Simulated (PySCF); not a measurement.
# GeHBr (SMILES [GeH][Br]) at FCI/STO-6G

What is the energy change on altering one bond length of GeHBr at FCI/STO-6G? The job is set up through a Python script.

The results are computed with PySCF 2.14.0.

12 further runs of the same task are left out: 3 that didn't finish, 9 set aside as unsound or not needed.

**1. The structure to begin with**

The species is GeHBr (3 atoms), meant as a singlet with charge 0. SMILES: `[GeH][Br]`. Geometry: relaxed at PBE0-D4/def2-TZVP.

Bond lengths: Ge1–Br2 2.339 Å, Ge1–H3 1.598 Å. Angles: Br2–Ge1–H3 93.3°.

**2. The energy at FCI/STO-6G**

run.py

```python
from pyscf import gto, mcscf

mol = gto.M(
    atom='Ge 0.359400 -0.859900 0.094000; Br 0.673600 1.417200 0.525900; H -1.044000 -0.622200 -0.633200',
    verbose=3,
    max_memory=1860,
    basis='sto-6g',
)

myscf = mol.RHF()
myscf.conv_tol = 1e-10
myscf.kernel()
if not myscf.converged:
    myscf = myscf.newton().run(myscf.mo_coeff, myscf.mo_occ)

cas = mcscf.CASCI(myscf, myscf.mo_coeff.shape[-1] - 18, (mol.nelec[0] - 18, mol.nelec[1] - 18))  # full CI above the frozen core
cas.fix_spin_(ss=0.0)
cas.kernel()
e_final = cas.e_tot
print('E(%s) = %.9f' % ('FCI', e_final))
```

Launch:

```console
$ OMP_NUM_THREADS=1 python run.py
```

The program printed:

```text
converged SCF energy = -4624.48119047707
CASCI E = -4624.53456981973  E(CI) = -303.649456888399  S^2 = 0.0000000
E(FCI) = -4624.534569820
```

Run time: 96 s. Hardware: 1 thread of Arm Neoverse V1, shared host; peak memory 0.32 GiB.

**3. The distorted shape, same level**

input.py

```python
from pyscf import gto, mcscf

mol = gto.Mole()
mol.atom = '''
Ge     0.382303    -3.776436    -0.230435
Br     1.272920     2.678120     0.993807
H     -2.269739    -3.327248    -1.604644
'''
mol.verbose = 3
mol.basis = 'sto-6g'
mol.max_memory = 1860
mol.unit = 'bohr'
mol.spin = 0
mol.build()

mf = mol.RHF()
mf.conv_tol = 1e-10
mf.kernel()
if not mf.converged:
    mf = mf.newton().run(mf.mo_coeff, mf.mo_occ)

cas = mcscf.CASCI(mf, mf.mo_coeff.shape[-1] - 18, (mol.nelec[0] - 18, mol.nelec[1] - 18))  # full CI above the frozen core
cas.fix_spin_(ss=0.0)
cas.kernel()
e_tot = cas.e_tot
print(f'total energy: {e_tot:.8f} hartree')
```

Launch:

```console
$ OMP_NUM_THREADS=1 python input.py
```

The program printed:

```text
converged SCF energy = -4624.31263016709
CASCI E = -4624.40426171452  E(CI) = -284.743099978626  S^2 = 0.0000000
total energy: -4624.40426171 hartree
```

It took 4.2 min on 1 thread of Arm Neoverse V1, shared host; peak memory 0.32 GiB.

**4. Summary of results**

Level: FCI/STO-6G, 18 core orbitals frozen.

```
                                                           quantity           value
                                          first shape: total energy  -4624.53457 Eh
                  first shape: dipole moment (Hartree–Fock density)          2.22 D
                   first shape: HOMO energy (Hartree–Fock orbitals)        -6.66 eV
                   first shape: LUMO energy (Hartree–Fock orbitals)         3.82 eV
                 first shape: HOMO–LUMO gap (Hartree–Fock orbitals)        10.48 eV
          first shape: correlation energy (18 core orbitals frozen)       -53.4 mEh
                                      distorted shape: total energy  -4624.40426 Eh
              distorted shape: dipole moment (Hartree–Fock density)          7.99 D
               distorted shape: HOMO energy (Hartree–Fock orbitals)        -4.74 eV
               distorted shape: LUMO energy (Hartree–Fock orbitals)         2.19 eV
             distorted shape: HOMO–LUMO gap (Hartree–Fock orbitals)         6.92 eV
      distorted shape: correlation energy (18 core orbitals frozen)       -91.6 mEh
energy change with the Ge1–Br2 bond stretched from 2.339 to 3.508 Å        3.546 eV
```

With the Ge1–Br2 bond stretched from 2.339 to 3.508 Å the energy rises by 3.55 eV (82 kcal/mol). The first shape isn't relaxed at this level, so the change isn't measured from a minimum. The minimal basis adds a large error of its own. Mulliken charges (distorted shape) of the mean-field density run from -0.50 on Br2 to +0.64 on Ge1.
